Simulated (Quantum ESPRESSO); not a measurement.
Runs of Quantum ESPRESSO 7.5 on KF5. Symmetry: P-62m, No. 189, hexagonal system. Conventional cell: a = 5.178 Å, b = 5.178 Å, c = 4.678 Å, α = 90.00°, β = 90.00°, γ = 120.00°. K (site symmetry -62m) has 12 F at 2.93 to 2.99 Å as nearest neighbours. F (site symmetry m2m) is surrounded by 10 F at 2.90 to 3.04 Å and 2 K at 2.93 Å. Around F (site symmetry -6) lie 9 F at 2.90 to 2.99 Å and 3 K at 2.99 Å. The cell was built by a generator and needn't be a form met in nature.

```csv
task,level,potentials or basis,cell,k mesh,cutoff (eV),smearing,form of the LDA correlation,most ionic steps,forc conv thr,etot conv thr,ion dynamics,mesh quality,gap on the mesh (eV),pressure (GPa),largest force (eV/Å)
real-space fields,BP86+D2,PseudoDojo 0.5 SR PBE stringent,as given,6 × 6 × 6,1143,fermi-dirac 0.1 eV,-,-,-,-,-,not flagged,none,-4.6,0.08
relaxation of cell and atoms,LDA,PseudoDojo 0.4.1 SR LDA stringent,relaxed to 0.3 kbar,3 × 3 × 3,1143,cold 0.05 eV,PW92,40,0.0004 Ry/bohr,1e-05 Ry,bfgs,coarse,none,0.0,-
single point,PBE,SSSP 1.3 efficiency PBE,as given,6 × 6 × 6,816,fermi-dirac 0.05 eV,-,-,-,-,-,not flagged,none,(a),0.08
relaxation of cell and atoms,PBE+D3,GBRV 1.5 PBEsol,relaxed,3 × 3 × 3,612,cold 0.136 eV,-,-,-,-,-,coarse,none,-0.1,-
```

Alike in all rows: no spin polarisation.

Problem. Fill in the values left out.

Solution. (a) -3.4.

Caveats: some runs use coarse meshes; the potentials were made for another functional, which shifts forces and pressure (some runs); pairwise dispersion overbinds metals, which lowers pressure and volume (some runs).

A gap of «none» marks a metal or a gap under the smearing width.

Cost: 4 timed runs behind this (inputs of 6 atoms) needed 63 s to 7.4 min of wall time each, on one thread of AMD EPYC 9R45 (Zen 5). For example: PBE single point, 63 s; LDA cell relaxation, 4.7 min; PBE+D3 cell relaxation, 7.4 min. Each time covers all that its run computed. The hosts were shared, so the times are rough.
